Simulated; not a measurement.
# Ga4AsN3: one candidate of a structure search, part 2 of 3

Aim: relax a trial structure of Ga4AsN3 and see where it ends.

DFT PBE, scalar-relativistic, plane waves, PAW. Earlier steps stand in the parts before.

### 3 Coarse relaxation

The input, input.yaml:

```yaml
crystal:
  lattice:
    - [3.57213116, 0.0, 0.0]
    - [0.0, 3.57213116, 0.0]
    - [0.0, 0.0, 10.10351265]
  atoms:
    - { symbol: Ga, position: [0.0, 0.0, 0.25] }
    - { symbol: Ga, position: [0.5, 0.5, 0.5] }
    - { symbol: Ga, position: [0.0, 0.0, 0.75] }
    - { symbol: Ga, position: [0.5, 0.5, 0.0] }
    - { symbol: As, position: [0.0, 0.0, 0.5] }
    - { symbol: "N", position: [0.0, 0.0, 0.0] }
    - { symbol: "N", position: [0.5, 0.5, 0.25] }
    - { symbol: "N", position: [0.5, 0.5, 0.75] }
basis:
  ecutwfc: 420
kpoints:
  mp_grid: { grid: [6, 6, 2] }
hamiltonian:
  xc: pbe
scf:
  occupations: { method: gaussian, width: 0.1 }
  lower_state_search: "off"
output:
  forces: true
  stress: true
  eigenvalues: true
relax:
  adjacent_minimum: "off"
  f_tol: 0.04
  max_steps: 70
  cell: { stress_tol: 0.4 }
```

Run with:

```bash
> dft run input.yaml --threads 1 --pin off --max-ram 2560MiB --backend cpu --events-out ev --progress --plain --runs-dir out
```

Standard output:

```text
Warning: RAYON_NUM_THREADS=1 ignored (pool sized by the plan → 1); use --threads N
Engine: dft, x86_64-unknown-linux-gnu
Pseudopotentials: kind: paw
Pseudopotential: Ga, paw, valence charge 13, recommended cutoff 420 eV (normal), Ga.paw
Pseudopotential: As, paw, valence charge 15, recommended cutoff 420 eV (normal), As.paw
Pseudopotential: N, paw, valence charge 5, recommended cutoff 420 eV (normal), N.paw
Functional definition: PBE
  parameter kappa = 0.804
  parameter beta = 0.06672455060314922
  exchange = pbe_x(kappa = kappa, mu = beta*pi^2/3)
  correlation = pbe_c(beta = beta)
Crystal: 8 atoms, lattice volume = 128.922 Å³
Basis set: ecut = 420 eV, 2509 PW (Γ), exchange–correlation on 48×48×144 points (8 copies of the dense FFT grid, shifted against one another)
Bands: 50, of which v1, the nominal top of the filled ones, is band 41 counted from 1 (40 counted from 0)
Symmetry: 16 space group operations
Space group: P4/mmm (ITA 123), of the structure as read, at distance tolerance 5.1e-5 Å
k-points: 20 of 72
Non-local potential: Ga, projectors of the file, l = 0: 2, l = 1: 2, l = 2: 3, l = 3: 1
Non-local potential: As, projectors of the file, l = 0: 2, l = 1: 2, l = 2: 3, l = 3: 1
Non-local potential: N, projectors of the file, l = 0: 2, l = 1: 2, l = 2: 1
PAW form: soft (Blöchl's): semilocal exchange-correlation on the pseudo side does not see the compensation charge
PAW one-centre angular grid: Ga, 590 points (default); XC on 64 Gauss nodes
PAW one-centre angular grid: As, 590 points (default); XC on 64 Gauss nodes
PAW one-centre angular grid: N, 110 points (default); XC on 64 Gauss nodes
Initial density: superposition of atomic densities (neutral atoms: chi_scale 0, normalization atom), corrected by the library's trained network
Initial wavefunctions: pseudopotential atomic-orbital guess
Functional: x = pbe(κ = 0.804, μ = 0.2195149727645171), c = pbe(β = 0.06672455060314922)
SCF iter   1: F=—  HF=-21133.927283 eV  |F-HF|=—  |Δ(HF+E_count)|=         —  Δρ=4.41e-3  dr2=9.47e-2  ethr=1.77e-3  ⟨swp⟩=7.3  Hψ=3960  notcnv=0  defer=1
preconditioner: auto → Kerker (q_TF=auto, 2.530 Å⁻¹)  [metal: Δε(μ)=0.034 eV  Ē_g=14.120 eV  σ=0.100 eV  W_gap=0.19  n_scr=32 (ndim 8)  ℏωp=27.7 eV  f_vac=0.000  D(μ)=5.39/eV (n_scr^D=48)]
SCF iter   2: F=—  HF=-21133.920961 eV  |F-HF|=—  |Δ(HF+E_count)|=   6.32e-3  Δρ=2.63e-3  dr2=4.46e-2  ethr=1.15e-4  ⟨swp⟩=1.0  Hψ=1160  notcnv=0  defer=3
SCF iter   3: F=—  HF=-21133.918002 eV  |F-HF|=—  |Δ(HF+E_count)|=   2.96e-3  Δρ=1.15e-3  dr2=4.03e-3  ethr=5.43e-5  ⟨swp⟩=2.1  Hψ=1590  notcnv=0  defer=3
SCF iter   4: F=—  HF=-21133.916596 eV  |F-HF|=—  |Δ(HF+E_count)|=   1.41e-3  Δρ=6.72e-4  dr2=1.61e-3  ethr=4.92e-6  ⟨swp⟩=2.0  Hψ=1339  notcnv=0  defer=3
SCF iter   5: F=—  HF=-21133.916388 eV  |F-HF|=—  |Δ(HF+E_count)|=   2.09e-4  Δρ=2.32e-4  dr2=1.96e-4  ethr=1.97e-6  ⟨swp⟩=2.0  Hψ=1130  notcnv=0  defer=3
SCF iter   6: F=—  HF=-21133.916368 eV  |F-HF|=—  |Δ(HF+E_count)|=   1.99e-5  Δρ=8.84e-5  dr2=1.85e-5  ethr=2.39e-7  ⟨swp⟩=2.5  Hψ=1695  notcnv=0  defer=3
SCF iter   7: F=—  HF=-21133.916212 eV  |F-HF|=—  |Δ(HF+E_count)|=   1.55e-4  Δρ=4.18e-5  dr2=5.13e-6  ethr=2.25e-8  ⟨swp⟩=2.0  Hψ=1766  notcnv=0  defer=3
SCF iter   8: F=—  HF=-21133.916212 eV  |F-HF|=—  |Δ(HF+E_count)|=   7.53e-7  Δρ=1.62e-5  dr2=6.63e-7  ethr=6.26e-9  ⟨swp⟩=2.1  Hψ=1694  notcnv=0  defer=3
SCF iter   9: F=—  HF=-21133.916212 eV  |F-HF|=—  |Δ(HF+E_count)|=   1.84e-7  Δρ=1.05e-5  dr2=1.12e-7  ethr=8.09e-10  ⟨swp⟩=2.0  Hψ=1738  notcnv=0  defer=3
SCF iter  10: F=-21133.916212 eV  HF=-21133.916212 eV  |F-HF|=3.33e-9  |Δ(HF+E_count)|=   5.98e-8  Δρ=3.55e-6  dr2=1.31e-8  ethr=1.22e-10  ⟨swp⟩=9.2  Hψ=4266  notcnv=0
SCF 1 converged in 10 iterations: F = -21133.916212 eV  dr2 = 1.31e-8
relax step   1: F+E_penalty+E_count = -21133.91621164 eV  Δ(F+E_penalty+E_count) = +0.000e0 eV  max|allowed force component| = 1.825e0 eV/Å  Δτ_max = 0.0000 Å  P = -17.112 GPa  Ω = 128.922 Å³  (10 SCF iters, dr2 threshold 1.00e-7 eV, accepted)
Crystal: 8 atoms, lattice volume = 112.981 Å³
Basis set: ecut = 420 eV, 2205 PW (Γ), exchange–correlation on 48×48×144 points (8 copies of the dense FFT grid, shifted against one another)
Initial density: handed on by an earlier stage of this run
Initial wavefunctions: those handed on with the density
iter 1 solved again at ethr=5.68e-4 eV; its pass at ethr=3.10e-3 eV (dr2=4.66e-1 eV) is discarded
SCF iter   1: F=—  HF=-21136.134499 eV  |F-HF|=—  |Δ(HF+E_count)|=         —  Δρ=2.39e-2  dr2=4.66e-1  ethr=5.68e-4  ⟨swp⟩=1.4  Hψ=4454  notcnv=0
preconditioner: auto → Kerker (q_TF=auto, 2.586 Å⁻¹)  [metal: Δε(μ)=0.043 eV  Ē_g=14.827 eV  σ=0.100 eV  W_gap=0.24  n_scr=26 (ndim 8)  ℏωp=29.6 eV  f_vac=0.000  D(μ)=2.87/eV (n_scr^D=18)]
SCF iter   2: F=—  HF=-21136.054872 eV  |F-HF|=—  |Δ(HF+E_count)|=   7.96e-2  Δρ=1.19e-2  dr2=1.27e-1  ethr=5.68e-4  ⟨swp⟩=2.0  Hψ=1240  notcnv=0
SCF iter   3: F=—  HF=-21136.032714 eV  |F-HF|=—  |Δ(HF+E_count)|=   2.22e-2  Δρ=2.14e-3  dr2=1.06e-2  ethr=1.55e-4  ⟨swp⟩=2.0  Hψ=1741  notcnv=0
SCF iter   4: F=—  HF=-21136.031504 eV  |F-HF|=—  |Δ(HF+E_count)|=   1.21e-3  Δρ=1.14e-3  dr2=5.72e-3  ethr=1.30e-5  ⟨swp⟩=2.0  Hψ=1367  notcnv=0
SCF iter   5: F=—  HF=-21136.030719 eV  |F-HF|=—  |Δ(HF+E_count)|=   7.86e-4  Δρ=3.92e-4  dr2=1.57e-3  ethr=6.97e-6  ⟨swp⟩=2.0  Hψ=1244  notcnv=0
SCF iter   6: F=—  HF=-21136.030561 eV  |F-HF|=—  |Δ(HF+E_count)|=   1.57e-4  Δρ=1.29e-4  dr2=2.17e-4  ethr=1.92e-6  ⟨swp⟩=2.3  Hψ=1453  notcnv=0
SCF iter   7: F=—  HF=-21136.030578 eV  |F-HF|=—  |Δ(HF+E_count)|=   1.61e-5  Δρ=7.85e-5  dr2=2.68e-5  ethr=2.65e-7  ⟨swp⟩=2.2  Hψ=1756  notcnv=0
SCF iter   8: F=—  HF=-21136.030569 eV  |F-HF|=—  |Δ(HF+E_count)|=   8.38e-6  Δρ=3.37e-5  dr2=4.18e-6  ethr=3.27e-8  ⟨swp⟩=2.0  Hψ=1644  notcnv=0
SCF iter   9: F=—  HF=-21136.030570 eV  |F-HF|=—  |Δ(HF+E_count)|=   5.57e-7  Δρ=2.21e-5  dr2=1.06e-6  ethr=9.76e-10  ⟨swp⟩=6.9  Hψ=4414  notcnv=0
SCF iter  10: F=-21136.030569 eV  HF=-21136.030569 eV  |F-HF|=2.06e-7  |Δ(HF+E_count)|=   4.63e-7  Δρ=1.02e-5  dr2=2.20e-7  ethr=9.76e-10  ⟨swp⟩=5.2  Hψ=4026  notcnv=0
SCF 2 converged in 10 iterations: F = -21136.030569 eV  dr2 = 2.20e-7
relax step   2: F+E_penalty+E_count = -21136.03056901 eV  Δ(F+E_penalty+E_count) = -2.114e0 eV  max|allowed force component| = 1.413e0 eV/Å  Δτ_max = 0.1526 Å  P = -12.591 GPa  Ω = 112.981 Å³  energy of the carried Pulay correction = +2.679e-2 eV  (10 SCF iters, dr2 threshold 8.00e-7 eV, accepted)
Crystal: 8 atoms, lattice volume = 101.596 Å³
Basis set: ecut = 420 eV, 1983 PW (Γ), exchange–correlation on 48×48×144 points (8 copies of the dense FFT grid, shifted against one another)
iter 1 solved again at ethr=6.56e-4 eV; its pass at ethr=3.10e-3 eV (dr2=5.38e-1 eV) is discarded
SCF iter   1: F=—  HF=-21137.373292 eV  |F-HF|=—  |Δ(HF+E_count)|=         —  Δρ=2.70e-2  dr2=5.38e-1  ethr=6.56e-4  ⟨swp⟩=1.6  Hψ=5200  notcnv=0
preconditioner: auto → Kerker (q_TF=auto, 2.633 Å⁻¹)  [metal: Δε(μ)=0.077 eV  Ē_g=15.479 eV  σ=0.100 eV  W_gap=0.41  n_scr=26 (ndim 8)  ℏωp=31.3 eV  f_vac=0.000  D(μ)=1.53/eV (n_scr^D=4)]
SCF iter   2: F=—  HF=-21137.277366 eV  |F-HF|=—  |Δ(HF+E_count)|=   9.59e-2  Δρ=1.33e-2  dr2=1.39e-1  ethr=6.56e-4  ⟨swp⟩=2.0  Hψ=1308  notcnv=0
SCF iter   3: F=—  HF=-21137.253829 eV  |F-HF|=—  |Δ(HF+E_count)|=   2.35e-2  Δρ=2.35e-3  dr2=1.31e-2  ethr=1.70e-4  ⟨swp⟩=2.2  Hψ=1672  notcnv=0
SCF iter   4: F=—  HF=-21137.253508 eV  |F-HF|=—  |Δ(HF+E_count)|=   3.21e-4  Δρ=1.41e-3  dr2=6.77e-3  ethr=1.60e-5  ⟨swp⟩=2.0  Hψ=1475  notcnv=0  defer=1
SCF iter   5: F=—  HF=-21137.251906 eV  |F-HF|=—  |Δ(HF+E_count)|=   1.60e-3  Δρ=5.40e-4  dr2=1.66e-3  ethr=8.25e-6  ⟨swp⟩=2.0  Hψ=1488  notcnv=0  defer=1
SCF iter   6: F=—  HF=-21137.251774 eV  |F-HF|=—  |Δ(HF+E_count)|=   1.32e-4  Δρ=2.70e-4  dr2=3.70e-4  ethr=2.02e-6  ⟨swp⟩=2.5  Hψ=1743  notcnv=0  defer=1
SCF iter   7: F=—  HF=-21137.251782 eV  |F-HF|=—  |Δ(HF+E_count)|=   8.05e-6  Δρ=1.47e-4  dr2=4.25e-5  ethr=4.51e-7  ⟨swp⟩=2.0  Hψ=1662  notcnv=0  defer=1
SCF iter   8: F=—  HF=-21137.251763 eV  |F-HF|=—  |Δ(HF+E_count)|=   1.96e-5  Δρ=7.16e-5  dr2=8.76e-6  ethr=5.18e-8  ⟨swp⟩=2.0  Hψ=1801  notcnv=0  defer=1
SCF iter   9: F=—  HF=-21137.251762 eV  |F-HF|=—  |Δ(HF+E_count)|=   5.28e-7  Δρ=2.95e-5  dr2=1.94e-6  ethr=1.07e-8  ⟨swp⟩=2.0  Hψ=1740  notcnv=0  defer=1
SCF iter  10: F=-21137.251761 eV  HF=-21137.251762 eV  |F-HF|=4.39e-7  |Δ(HF+E_count)|=   3.73e-7  Δρ=1.57e-5  dr2=5.17e-7  ethr=9.76e-10  ⟨swp⟩=8.2  Hψ=5077  notcnv=0
SCF 3 converged in 10 iterations: F = -21137.251761 eV  dr2 = 5.17e-7
relax step   3: F+E_penalty+E_count = -21137.25176125 eV  Δ(F+E_penalty+E_count) = -1.221e0 eV  max|allowed force component| = 1.042e0 eV/Å  Δτ_max = 0.1435 Å  P = -2.242 GPa  Ω = 101.596 Å³  energy of the carried Pulay correction = +4.820e-2 eV  (10 SCF iters, dr2 threshold 8.00e-7 eV, accepted)
[... 14 lines left out ...]
relax step   4: F+E_penalty+E_count = -21137.33108214 eV  Δ(F+E_penalty+E_count) = -7.932e-2 eV  max|allowed force component| = 9.023e-1 eV/Å  Δτ_max = 0.1902 Å  P = +6.186 GPa  Ω = 98.781 Å³  energy of the carried Pulay correction = +5.383e-2 eV  (9 SCF iters, dr2 threshold 8.00e-7 eV, accepted)
[... 11 lines left out ...]
relax step   5: F+E_penalty+E_count = -21137.43255663 eV  Δ(F+E_penalty+E_count) = -1.015e-1 eV  max|allowed force component| = 5.893e-2 eV/Å  Δτ_max = 0.0483 Å  P = +0.577 GPa  Ω = 101.429 Å³  energy of the carried Pulay correction = +4.853e-2 eV  (6 SCF iters, dr2 threshold 8.00e-7 eV, accepted)
[... 10 lines left out ...]
relax step   6: F+E_penalty+E_count = -21137.43261288 eV  Δ(F+E_penalty+E_count) = -5.625e-5 eV  max|allowed force component| = 6.382e-2 eV/Å  Δτ_max = 0.0088 Å  P = +0.123 GPa  Ω = 101.888 Å³  energy of the carried Pulay correction = +4.763e-2 eV  (6 SCF iters, dr2 threshold 8.00e-7 eV, accepted)
[... 11 lines left out ...]
relax step   7: F+E_penalty+E_count = -21137.43269706 eV  Δ(F+E_penalty+E_count) = -8.418e-5 eV  max|allowed force component| = 1.736e-3 eV/Å  Δτ_max = 0.0030 Å  P = -0.015 GPa  Ω = 101.978 Å³  energy of the carried Pulay correction = +4.745e-2 eV  (6 SCF iters, dr2 threshold 2.55e-7 eV, accepted)
Basis set: ecut = 420 eV, 1999 PW (Γ), exchange–correlation on 48×48×128 points (8 copies of the dense FFT grid, shifted against one another)
Initial wavefunctions: pseudopotential atomic-orbital guess (no wavefunctions were taken with the density)
iter 1 solved again at ethr=1.14e-7 eV; its pass at ethr=3.10e-3 eV (dr2=9.39e-5 eV) is discarded
SCF iter   1: F=—  HF=-21137.411724 eV  |F-HF|=—  |Δ(HF+E_count)|=         —  Δρ=5.76e-4  dr2=7.12e-5  ethr=1.14e-7  ⟨swp⟩=2.6  Hψ=6256  notcnv=0
preconditioner: auto → Resta (q_TF=auto, 2.631 Å⁻¹)  ε∞=5.1  [insulator: Δε(μ)=0.319 eV  Ē_g=15.462 eV  σ=0.100 eV  W_gap=0.52  n_scr=26 (ndim 8)  ℏωp=31.2 eV  f_vac=0.000  D(μ)=1.94/eV (n_scr^D=4)  ε∞_Penn≈5.1]
SCF iter   2: F=—  HF=-21137.411800 eV  |F-HF|=—  |Δ(HF+E_count)|=   7.59e-5  Δρ=4.07e-4  dr2=5.50e-5  ethr=8.68e-8  ⟨swp⟩=2.0  Hψ=1722  notcnv=0
SCF iter   3: F=—  HF=-21137.411896 eV  |F-HF|=—  |Δ(HF+E_count)|=   9.60e-5  Δρ=8.55e-5  dr2=1.73e-6  ethr=6.71e-8  ⟨swp⟩=2.0  Hψ=1623  notcnv=0
SCF iter   4: F=—  HF=-21137.411888 eV  |F-HF|=—  |Δ(HF+E_count)|=   8.16e-6  Δρ=1.57e-5  dr2=1.53e-7  ethr=2.11e-9  ⟨swp⟩=2.1  Hψ=1756  notcnv=0
SCF iter   5: F=—  HF=-21137.411888 eV  |F-HF|=—  |Δ(HF+E_count)|=   2.37e-7  Δρ=5.18e-6  dr2=1.08e-8  ethr=1.87e-10  ⟨swp⟩=2.0  Hψ=1727  notcnv=0
SCF iter   6: F=—  HF=-21137.411888 eV  |F-HF|=—  |Δ(HF+E_count)|=   1.76e-8  Δρ=2.32e-6  dr2=1.91e-9  ethr=6.24e-12  ⟨swp⟩=5.5  Hψ=3933  notcnv=0
SCF iter   7: F=-21137.411888 eV  HF=-21137.411888 eV  |F-HF|=1.24e-10  |Δ(HF+E_count)|=  3.38e-10  Δρ=6.75e-7  dr2=1.01e-10  ethr=2.33e-12  ⟨swp⟩=4.2  Hψ=3433  notcnv=0
SCF 8 converged in 7 iterations: F = -21137.411888 eV  dr2 = 1.01e-10
relax step   8: F+E_penalty+E_count = -21137.41188841 eV  Δ(F+E_penalty+E_count) = +2.081e-2 eV  max|allowed force component| = 2.188e-3 eV/Å  Δτ_max = 0.0000 Å  P = -0.285 GPa  Ω = 101.978 Å³  stress off target by 3.37e-1 GPa  SCF on the basis re-selected at this cell (its energy is not comparable with the rows above)  (7 SCF iters)
basis re-selected at this cell: Δ(F+E_penalty+E_count) = +2.081e-2 eV, ΔP = -0.270 GPa vs the last step (what re-selecting the basis moved, of the pressure what is left beyond the Pulay correction that the steps carried, after the strain that the cell walked since its last selection, with what the two solves' SCF thresholds leave and, on support functions, any second-order correction that the steps lacked; it is no measure of the basis error at this ecutwfc). The dense FFT grid was sized anew with the basis: this SCF ran on 24×24×64 points, the steps before it on 24×24×72, so part of this shift can come from that change (see relax.cell in the input reference). This SCF's stress stands 3.37e-1 GPa from its target on what of the cell is left free (relax.cell.stress_tol is 4.00e-1 GPa) and its largest allowed force component is 2.19e-3 eV/Å (relax.f_tol is 4.00e-2 eV/Å): within both
SCF converged after 7 iterations
Free energy (F): -21137.411888 eV
Harris-Foulkes:  -21137.411888 eV  (|F-HF|=1.24e-10)
Internal energy: -21137.402202 eV  (E = F + TS)
E sigma→0 (E₀):  -21137.407045 eV
Entropy (-TS):   -0.009686 eV (-1.211 meV/atom)
Fermi energy:    10.864291 eV
--- Per-component energies (eV) ---
  E_band       = -219.701521
  E_kinetic    = 948.825047
  E_local      = -8890.147900  (includes V_loc(G=0)·N_el)
  E_nonlocal   = 1178.040994
  E_hartree    = 4286.103414
  E_xc         = -532.084642
  E_vxc        = -536.193646  (∫ρ·V_xc dr)
  E_paw        = -10184.676807  (= ΣΔE_a)
  E_vpaw       = -1492.432781  (= ΣTr[D̂ρ^β])
  E_aug_tail   = -0.000176  (compensation charges beyond the density's cutoff)
  E_ewald      = -7943.462131
  E_smearing   = -0.009686  (= −TS)
  E_closure    = 0.000000  (closes the sum)
  Σ components = -21137.411888   (vs F -21137.411888, Δ=0.00e0)
--- Forces (eV/Å), atoms counted from 1 ---
  atom   1  Ga     0.00000000     0.00000000    -0.00218833
  atom   2  Ga    -0.00000000     0.00000000     0.00000000
  atom   3  Ga     0.00000000     0.00000000     0.00218833
  atom   4  Ga     0.00000000     0.00000000     0.00000000
  atom   5  As     0.00000000     0.00000000     0.00000000
  atom   6  N     -0.00000000     0.00000000     0.00000000
  atom   7  N      0.00000000     0.00000000    -0.00119458
  atom   8  N      0.00000000     0.00000000     0.00119458
  max |Σ_I F_I| component: 4.34e-19 eV/Å
--- Stress (GPa, compression-positive) ---
       -0.259745       0.000000       0.000000
        0.000000      -0.259745       0.000000
        0.000000       0.000000      -0.336652
  P = ⅓ Tr σ = -0.2854 GPa (-2.854 kbar)
--- Band table (eV; the first three rows and the last of 20) ---
  k-point 0: bands = ["-24.6401", "-24.6233", "-24.5652", "-24.5583", "-24.5583", "-4.8980", "-4.5367", "-4.2421", "-4.2288", "-4.1903", "-4.0721", "-4.0721", "-3.7610", "-3.4270", "-3.4129", "-3.3405", "-3.3405", "-3.3372", "-3.3372", "-3.3298", "-3.3192", "-3.1581", "-3.0883", "-3.0650", "-2.9712", "-2.9712", "-2.8499", "-2.7116", "-0.1022", "4.9247", "5.9776", "6.9922", "8.0647", "8.0647", "9.3134", "9.3134", "9.4263", "9.5040", "9.5040", "10.1902", "10.7639", "10.7639", "12.1344", "13.6832", "14.2923", "15.7640", "18.1888", "18.2764", "18.5991", "19.3676"]
  k-point 1: bands = ["-24.6401", "-24.6233", "-24.5652", "-24.5583", "-24.5583", "-4.7983", "-4.5992", "-4.2287", "-4.2138", "-4.1903", "-4.0722", "-4.0722", "-3.7916", "-3.4625", "-3.4272", "-3.4126", "-3.3394", "-3.3394", "-3.3382", "-3.3382", "-3.3299", "-3.3191", "-3.1581", "-3.0829", "-3.0650", "-2.9714", "-2.9714", "-1.7105", "-0.6441", "5.0159", "5.7814", "8.1864", "8.1864", "8.2380", "8.3633", "8.7996", "8.7996", "10.1199", "10.1199", "10.4348", "10.5442", "10.5442", "11.4879", "13.7238", "14.2631", "15.7840", "17.8971", "18.7219", "20.1060", "20.1060"]
  k-point 2: bands = ["-24.6403", "-24.6208", "-24.5639", "-24.5591", "-24.5582", "-4.7208", "-4.4373", "-4.2227", "-4.2118", "-4.1493", "-4.0887", "-4.0711", "-3.6816", "-3.4113", "-3.4000", "-3.3643", "-3.3569", "-3.3501", "-3.3447", "-3.3383", "-3.3260", "-3.1439", "-3.0749", "-3.0271", "-3.0120", "-2.9660", "-2.7130", "-2.5293", "-0.2266", "5.1635", "5.4065", "6.0149", "6.3114", "8.3776", "8.5849", "9.3608", "9.5919", "9.6952", "9.7294", "9.9926", "10.8599", "11.4738", "13.6924", "14.2082", "14.7738", "16.6302", "17.3769", "17.7885", "18.6295", "19.3536"]
  k-point 19: bands = ["-24.6478", "-24.6033", "-24.5613", "-24.5613", "-24.5574", "-4.6760", "-4.4282", "-4.1689", "-4.1350", "-4.1116", "-4.1116", "-4.0449", "-3.8064", "-3.4846", "-3.3917", "-3.3917", "-3.3779", "-3.3779", "-3.2747", "-3.2745", "-3.1946", "-3.1463", "-3.0267", "-2.9949", "-2.9949", "-1.1036", "-1.0172", "-0.6750", "1.3036", "4.7248", "4.7248", "5.3353", "5.3353", "5.9091", "6.1450", "6.9431", "7.1771", "7.4581", "7.4581", "8.8254", "8.8254", "10.0660", "12.0314", "13.4147", "13.5448", "16.4224", "16.4224", "17.9969", "19.3210", "19.3210"]
--- Relaxed structure (7 steps of the walk, 7 accepted, 1 SCFs on fresh bases) ---
  F+E_penalty+E_count = -21137.41188841 eV   max|allowed force component| = 2.188e-3 eV/Å   (the final SCF, on the basis selected at the relaxed cell)
  cell:  # Å, volume = 101.9778 Å³
    - [3.3494301494566945, -2.332147788188421e-33, 0.0]
    - [-2.315124811632301e-33, 3.349430149456694, 0.0]
    - [0.0, 0.0, 9.089994151695436]
  atoms:
    - { symbol: Ga, position: [6.753908234510803e-35, -1.0958153586494334e-35, 0.21385140936466782] }
    - { symbol: Ga, position: [0.5, 0.49999999999999994, 0.49999999999999994] }
    - { symbol: Ga, position: [5.700872454427264e-35, 1.2570614624747255e-36, 0.7861485906353322] }
    - { symbol: Ga, position: [0.5, 0.49999999999999994, 0.0] }
    - { symbol: As, position: [5.384961720402201e-35, -1.4117260926744955e-35, 0.49999999999999994] }
    - { symbol: N, position: [-2.7655352174443965e-35, 5.4692045828088844e-36, 0.0] }
    - { symbol: N, position: [0.5, 0.49999999999999994, 0.21899948790170456] }
    - { symbol: N, position: [0.5, 0.49999999999999994, 0.7810005120982954] }
```

It took 2.6 min on 1 thread of Intel Xeon at 2.50GHz (Skylake/Cascade Lake), shared host; peak memory 0.48 GiB.

The steps of the relaxation:

| step | E - E(step 1) (eV/cell) | largest force component (eV/Å) | pressure (GPa) | volume (Å³) |
| --- | --- | --- | --- | --- |
| 1 | 0.0000 | 1.8247 | -17.11 | 128.92 |
| 2 | -2.1144 | 1.4130 | -12.59 | 112.98 |
| 3 | -3.3355 | 1.0420 | -2.24 | 101.60 |
| 4 | -3.4149 | 0.9023 | 6.19 | 98.78 |
| 5 | -3.5163 | 0.0589 | 0.58 | 101.43 |
| 6 | -3.5164 | 0.0638 | 0.12 | 101.89 |
| 7 | -3.5165 | 0.0017 | -0.02 | 101.98 |
| 8 | -3.4957 | 0.0022 | -0.29 | 101.98 |

Step 1 is the start. Step 8 repeats the geometry before it on a plane-wave basis chosen anew for that cell, so its energy need not be comparable with the rows above.

|  | before | after | change |
| --- | --- | --- | --- |
| a (Å) | 3.572 | 3.349 | -6.2 % |
| b (Å) | 3.572 | 3.349 | -6.2 % |
| c (Å) | 10.104 | 9.090 | -10.0 % |
| volume (Å³/atom) | 16.12 | 12.75 | -20.9 % |
| shortest distance (Å) | 2.526 | 1.944 | -23.0 % |
| space group (0.01 Å) | P4/mmm | P4/mmm | same |

Forces and stress were held to the start's 16 operations: a distortion of lower symmetry was not tested.

(Continued in part 3 of 3.)
